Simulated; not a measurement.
# Si54H6C14 slab: levels of theory, part 2 of 2

The task, for Si54H6C14 slab: compare levels of theory; the runs are relaxing the atoms and single point.

DFT PBE+D3(BJ), scalar-relativistic, plane waves, PAW, and further levels as typed in the inputs.

## Step 3: Single point: PBE, mesh 6×6×1

It takes the final geometry of step 2.

Contents of input.yaml:

```yaml
crystal:
  lattice:
    - [6.6510751011, 0.0, 0.0]
    - [-3.3255375505, 5.76, 0.0]
    - [0.0, 0.0, 45.472]
  atoms:
    - { symbol: H, position: [0.0, 0.0, 0.1548750146] }
    - { symbol: H, position: [0.3333333333, 0.6666666667, 0.154874991] }
    - { symbol: H, position: [0.6666666667, 0.3333333333, 0.1548749924] }
    - { symbol: Si, position: [0.0, 0.0, 0.1879415797] }
    - { symbol: Si, position: [0.3333333333, 0.6666666667, 0.1879415564] }
    - { symbol: Si, position: [0.6666666667, 0.3333333333, 0.1879415576] }
    - { symbol: Si, position: [0.3333333773, 0.3333333797, 0.2047149028] }
    - { symbol: Si, position: [0.6666666203, -2.4e-09, 0.2047149028] }
    - { symbol: Si, position: [2.4e-09, 0.6666666227, 0.2047149028] }
    - { symbol: Si, position: [0.3333334089, 0.3333334125, 0.2563458976] }
    - { symbol: Si, position: [0.6666665875, -3.6e-09, 0.2563458976] }
    - { symbol: Si, position: [3.6e-09, 0.6666665911, 0.2563458976] }
    - { symbol: Si, position: [0.333333226, 6.1e-09, 0.2735420825] }
    - { symbol: Si, position: [0.6666667801, 0.666666774, 0.2735420825] }
    - { symbol: Si, position: [-6.1e-09, 0.3333332199, 0.2735420825] }
    - { symbol: Si, position: [0.3333331444, 6.0e-09, 0.3251934262] }
    - { symbol: Si, position: [0.6666668616, 0.6666668556, 0.3251934262] }
    - { symbol: Si, position: [-6.0e-09, 0.3333331384, 0.3251934262] }
    - { symbol: Si, position: [0.0, 0.0, 0.3423653046] }
    - { symbol: Si, position: [0.3333333333, 0.6666666667, 0.3423651134] }
    - { symbol: Si, position: [0.6666666667, 0.3333333333, 0.3423651198] }
    - { symbol: Si, position: [0.0, 0.0, 0.3940267207] }
    - { symbol: Si, position: [0.3333333333, 0.6666666667, 0.3940264475] }
    - { symbol: Si, position: [0.6666666667, 0.3333333333, 0.3940264568] }
    - { symbol: Si, position: [0.3333340522, 0.333334069, 0.411201082] }
    - { symbol: Si, position: [0.666665931, -1.68e-08, 0.411201082] }
    - { symbol: Si, position: [1.68e-08, 0.6666659478, 0.411201082] }
    - { symbol: Si, position: [0.3333351019, 0.3333351132, 0.4628653371] }
    - { symbol: Si, position: [0.6666648868, -1.13e-08, 0.4628653371] }
    - { symbol: Si, position: [1.13e-08, 0.6666648981, 0.4628653371] }
    - { symbol: Si, position: [0.3333308202, 2.08e-08, 0.48004222] }
    - { symbol: Si, position: [0.6666692007, 0.6666691798, 0.48004222] }
    - { symbol: Si, position: [-2.08e-08, 0.3333307993, 0.48004222] }
    - { symbol: Si, position: [0.3333277679, -1.81e-08, 0.5317072645] }
    - { symbol: Si, position: [0.666672214, 0.6666722321, 0.5317072645] }
    - { symbol: Si, position: [1.81e-08, 0.333327786, 0.5317072645] }
    - { symbol: Si, position: [0.0, 0.0, 0.548889507] }
    - { symbol: Si, position: [0.3333333333, 0.6666666667, 0.5488841987] }
    - { symbol: Si, position: [0.6666666667, 0.3333333333, 0.5488841924] }
    - { symbol: Si, position: [0.0, 0.0, 0.6005550121] }
    - { symbol: Si, position: [0.3333333333, 0.6666666667, 0.6005474206] }
    - { symbol: Si, position: [0.6666666667, 0.3333333333, 0.6005474007] }
    - { symbol: Si, position: [0.3333547918, 0.3333545266, 0.617729049] }
    - { symbol: Si, position: [0.6666454734, 2.652e-07, 0.617729049] }
    - { symbol: Si, position: [-2.652e-07, 0.6666452082, 0.617729049] }
    - { symbol: Si, position: [0.3333881969, 0.3333874495, 0.6693836914] }
    - { symbol: Si, position: [0.6666125505, 7.475e-07, 0.6693836914] }
    - { symbol: Si, position: [-7.475e-07, 0.6666118031, 0.6693836914] }
    - { symbol: Si, position: [0.3332506566, -6.746e-07, 0.6865837014] }
    - { symbol: Si, position: [0.6667486687, 0.6667493434, 0.6865837014] }
    - { symbol: Si, position: [6.746e-07, 0.3332513313, 0.6865837014] }
    - { symbol: Si, position: [0.3331901663, -1.1734e-06, 0.7382112398] }
    - { symbol: Si, position: [0.6668086603, 0.6668098337, 0.7382112398] }
    - { symbol: Si, position: [1.1734e-06, 0.3331913397, 0.7382112398] }
    - { symbol: Si, position: [0.0, 0.0, 0.7549919564] }
    - { symbol: Si, position: [0.3333333333, 0.6666666667, 0.7548721888] }
    - { symbol: Si, position: [0.6666666667, 0.3333333333, 0.7548700644] }
    - { symbol: H, position: [0.0, 0.0, 0.7879965747] }
    - { symbol: H, position: [0.3333333333, 0.6666666667, 0.7878630678] }
    - { symbol: H, position: [0.6666666667, 0.3333333333, 0.7878630374] }
    - { symbol: C, position: [0.1905034562, 0.2381111527, 0.8458343926] }
    - { symbol: C, position: [0.2381114064, 0.0476106054, 0.8458339871] }
    - { symbol: C, position: [0.3333333333, 0.6666666667, 0.8459775977] }
    - { symbol: C, position: [0.3809704286, 0.4761903865, 0.8459320968] }
    - { symbol: C, position: [0.4761882871, 0.095218634, 0.8459292585] }
    - { symbol: C, position: [0.5238096135, 0.904780042, 0.8459320968] }
    - { symbol: C, position: [0.6190303469, 0.5238117129, 0.8459292585] }
    - { symbol: C, position: [0.6666666667, 0.3333333333, 0.8459703169] }
    - { symbol: C, position: [0.7618888473, 0.9523923035, 0.8458343926] }
    - { symbol: C, position: [0.809499199, 0.7618885936, 0.8458339871] }
    - { symbol: C, position: [0.904781366, 0.3809696531, 0.8459292585] }
    - { symbol: C, position: [0.9523893946, 0.190500801, 0.8458339871] }
    - { symbol: C, position: [0.0476076965, 0.8094965438, 0.8458343926] }
    - { symbol: C, position: [0.095219958, 0.6190295714, 0.8459320968] }
scf:
  occupations: { method: gaussian, width: 0.02 }
output: {}
kpoints:
  mp_grid: { grid: [6, 6, 1] }
efield:
  axis: 3
  dipole_correction: true
hamiltonian:
  xc: pbe
```

Launch:

```bash
$ dft run input.yaml --threads 8 --pin off --max-ram 23552MiB --backend cpu --events-out ev --progress --plain --runs-dir out
```

Output, cut to the lines that bear on the results:

```text
Warning: RAYON_NUM_THREADS=8 ignored (pool sized by the plan → 8); use --threads N
[...]
Pseudopotentials: kind: paw
Pseudopotential: H, paw, valence charge 1, recommended cutoff 420 eV (normal), H.paw
Pseudopotential: Si, paw, valence charge 4, recommended cutoff 420 eV (normal), Si.paw
Pseudopotential: C, paw, valence charge 4, recommended cutoff 420 eV (normal), C.paw
Functional definition: PBE
[...]
Crystal: 74 atoms, lattice volume = 1742.041 Å³
Basis set: ecut = 420 eV, 33955 PW (Γ)
Bands: 213, of which v1, the nominal top of the filled ones, is band 139 counted from 1 (138 counted from 0)
Symmetry: 3 space group operations
Space group: P3 (ITA 143), of the structure as read, at distance tolerance 1.2e-4 Å
k-points: 8 of 36 (time reversal used)
[...]
SCF iter   1: F=—  HF=-37941.131523 eV  |F-HF|=—  |Δ(HF+E_count)|=         —  Δρ=2.10e-3  dr2=8.82e-1  ethr=1.77e-3  p=-0.003 e·Å  D=-3.06e-4 V/Å  ΔV_dip=0.01 eV  dr2_dipole=1.39e-1  V_vac-E_F(+/−)=4.34/4.32 eV  ⟨swp⟩=7.8  Hψ=9485  notcnv=0  defer=253
[...]
SCF iter  15: F=-37941.063868 eV  HF=-37941.063868 eV  |F-HF|=4.71e-8  |Δ(HF+E_count)|=   8.10e-9  Δρ=1.42e-6  dr2=9.10e-8  ethr=3.60e-11  p=0.045 e·Å  D=4.67e-3 V/Å  ΔV_dip=-0.21 eV  dr2_dipole=5.88e-9  V_vac-E_F(+/−)=4.43/4.64 eV  ⟨swp⟩=1.0  Hψ=3367  notcnv=0
[...]
SCF converged after 15 iterations
Free energy (F): -37941.063868 eV
[...]
E sigma→0 (E₀):  -37941.063241 eV
Entropy (-TS):   -0.001254 eV (-0.017 meV/atom)
Fermi energy:    3.030525 eV
Dipole field:    D = 0.004639 V/Å  (p = 0.044657 e·Å, saw-weighted, corrected)
Work function:   Φ+ = 4.4278 eV   Φ− = 4.6388 eV
Levels:          The Fermi level and band energies are counted from a zero that moves with the ramp; work functions are not
[...]
```

It took 73 s on 8 threads of Arm Neoverse V2, shared host; peak memory 10 GiB.

## Step 4: Single point: LDA

It takes the final geometry of step 2.

Changes to input.yaml since step 3:

```diff
@@ -89,2 +89,2 @@
 hamiltonian:
-  xc: pbe
+  xc: lda
```

Launch:

```bash
$ dft run input.yaml --threads 8 --pin off --max-ram 23552MiB --backend cpu --events-out ev --progress --plain --runs-dir out
```

Output, cut to the lines that bear on the results:

```text
Warning: RAYON_NUM_THREADS=8 ignored (pool sized by the plan → 8); use --threads N
[...]
Pseudopotentials: kind: paw
Pseudopotential: H, paw, valence charge 1, recommended cutoff 420 eV (normal), H.paw
Pseudopotential: Si, paw, valence charge 4, recommended cutoff 420 eV (normal), Si.paw
Pseudopotential: C, paw, valence charge 4, recommended cutoff 420 eV (normal), C.paw
Functional definition: SPW92
[...]
Crystal: 74 atoms, lattice volume = 1742.041 Å³
Basis set: ecut = 420 eV, 33955 PW (Γ)
Bands: 213, of which v1, the nominal top of the filled ones, is band 139 counted from 1 (138 counted from 0)
Symmetry: 3 space group operations
Space group: P3 (ITA 143), of the structure as read, at distance tolerance 1.2e-4 Å
k-points: 8 of 36 (time reversal used)
[...]
SCF iter   1: F=—  HF=-36360.331074 eV  |F-HF|=—  |Δ(HF+E_count)|=         —  Δρ=4.52e-3  dr2=8.20e-1  ethr=1.77e-3  p=-0.003 e·Å  D=-3.06e-4 V/Å  ΔV_dip=0.01 eV  dr2_dipole=1.47e-1  V_vac-E_F(+/−)=4.52/4.51 eV  ⟨swp⟩=8.4  Hψ=9618  notcnv=0  defer=250
[...]
SCF iter  23: F=-36360.223815 eV  HF=-36360.223815 eV  |F-HF|=5.36e-8  |Δ(HF+E_count)|=   1.50e-8  Δρ=5.28e-7  dr2=4.23e-8  ethr=3.60e-11  p=0.004 e·Å  D=3.79e-4 V/Å  ΔV_dip=-0.02 eV  dr2_dipole=1.63e-8  V_vac-E_F(+/−)=4.73/4.75 eV  ⟨swp⟩=1.2  Hψ=3578  notcnv=0
[...]
SCF converged after 23 iterations
Free energy (F): -36360.223815 eV
[...]
E sigma→0 (E₀):  -36360.223040 eV
Entropy (-TS):   -0.001549 eV (-0.021 meV/atom)
Fermi energy:    2.814122 eV
Dipole field:    D = 0.000321 V/Å  (p = 0.003086 e·Å, saw-weighted, corrected)
Work function:   Φ+ = 4.7323 eV   Φ− = 4.7470 eV
Levels:          The Fermi level and band energies are counted from a zero that moves with the ramp; work functions are not
[...]
```

Run time: 94 s. Hardware: 8 threads of Arm Neoverse V2, shared host; peak memory 10 GiB.

## Step 5: Summary of results

What follows sums up all 2 parts.

| step | level | k mesh | energy (eV) | gap on the mesh (eV) | time |
| --- | --- | --- | --- | --- | --- |
| 2 | PBE+D3(BJ) | 3×3×1 | -37958.641 | 0.00 | 1.8 min |
| 3 | PBE | 6×6×1 | -37941.063 | n/a | 73 s |
| 4 | LDA | 6×6×1 | -36360.223 | n/a | 94 s |

Totals of different systems or levels have different zeros; only balanced differences at one level mean anything.

What this shows: The rows set the runs side by side; convergence of the settings was not tested in this session.
